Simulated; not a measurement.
# Ga2TeO3: a trial structure relaxed, part 4 of 4

The task: take a trial cell of Ga2TeO3 to zero force and stress.

DFT PBE, scalar-relativistic, plane waves, PAW.

## Step 6: A further run, with the input changed

File input.yaml:

```yaml
crystal:
  lattice:
    - [3.5953531724, 0.0, 0.0]
    - [0.0, 3.5953531724, 0.0]
    - [0.0, 0.0, 6.6790680444]
  atoms:
    - { symbol: Ga, position: [0.0, 0.5, 0.1378469112] }
    - { symbol: Ga, position: [0.5, 0.0, 0.8621530888] }
    - { symbol: Te, position: [0.0, 0.0, 0.5] }
    - { symbol: O, position: [0.5, 0.5, 0.0] }
    - { symbol: O, position: [0.0, 0.0, 0.0] }
    - { symbol: O, position: [0.5, 0.5, 0.5] }
basis:
  ecutwfc: 420
kpoints:
  mp_grid: { grid: [10, 10, 6] }
hamiltonian:
  xc: pbe
scf:
  occupations: { method: gaussian, width: 0.1 }
  max_iter: 100
output:
  forces: true
  eigenvalues: true
  stress: true
total_charge: 0.5
```

On the command line:

```sh
> dft run input.yaml --threads 1 --pin off --max-ram 2560MiB --backend cpu --events-out ev --progress --plain --runs-dir out
```

Output, cut to the lines that bear on the results:

```text
Warning: RAYON_NUM_THREADS=1 ignored (pool sized by the plan → 1); use --threads N
[...]
Pseudopotentials: kind: paw
Pseudopotential: Ga, paw, valence charge 13, recommended cutoff 420 eV (normal), Ga.paw
Pseudopotential: Te, paw, valence charge 16, recommended cutoff 420 eV (normal), Te.paw
Pseudopotential: O, paw, valence charge 6, recommended cutoff 420 eV (normal), O.paw
Functional definition: PBE
[...]
Crystal: 6 atoms, lattice volume = 86.337 Å³
[...]
  atom   3  Te    -0.00000000     0.00000000     0.00000000
  atom   4  O      0.00000000     0.00000000     0.00000000
  atom   5  O      0.00000000     0.00000000     0.00000000
  atom   6  O     -0.00000000     0.00000000     0.00000000
[...]
--- Stress (GPa, compression-positive) ---
       -1.001366       0.000000       0.000000
        0.000000      -1.001366       0.000000
        0.000000       0.000000      -0.555966
  P = ⅓ Tr σ = -0.8529 GPa (-8.529 kbar)
--- Band table (eV; the first three rows and the last of 84) ---
[...]
```

Run time: 22 s. Hardware: 1 thread of AMD EPYC 7R43 (Zen 3), shared host; peak memory 0.51 GiB.

## Step 7: Checking the result

The run converged and reported no error. That alone doesn't make the input a sound one.

The suspect setting: total_charge is 0.5. The net charge is not the one intended, so the run treats another number of electrons.

The way back: delete total_charge (the default then holds).

```
    run     ending   energy change  pressure (GPa)  gap (eV)  force (eV/Å)  cycles     time
 step 5  converged               -             0.0      0.00          0.00       -  2.3 min
altered  converged  not comparable            -0.9      0.00          0.63       9     22 s
```

Total energies don't compare across a change of charge; the pressure goes from 0.0 to -0.9 GPa and the largest force goes from 0.00 to 0.63 eV/Å. A charged periodic cell is neutralised by a uniform background, so its energy and pressure also depend on the cell's size.

## Step 8: Summary of results

The summary covers parts 1 to 4. Changes of volume or cell count from the first structure of part 1.

```
                                                              quantity                                                                      value
                                symmetry at the end (tolerance 0.05 Å)                                                space group P-4m2 (No. 115)
                                                     conventional cell  a = 3.595 Å, b = 3.595 Å, c = 6.679 Å, α = 90.00°, β = 90.00°, γ = 90.00°
                                                                volume                                                              14.39 Å³/atom
energy over the elements (uncorrected; H, N, O, F and Cl as molecules)                                                              -0.83 eV/atom
                                                       gap on the mesh                                                               none (metal)
```

What this shows: The space group P-4m2 (No. 115) is kept, and the volume per atom shrinks by 23.3 % from the first guess. A negative formation energy is needed for stability but isn't enough; other structures and compounds were not set against it here. No finished test with a distortion of lower symmetry is shown, so the end may be a saddle point. The runs treat Te without spin-orbit coupling.
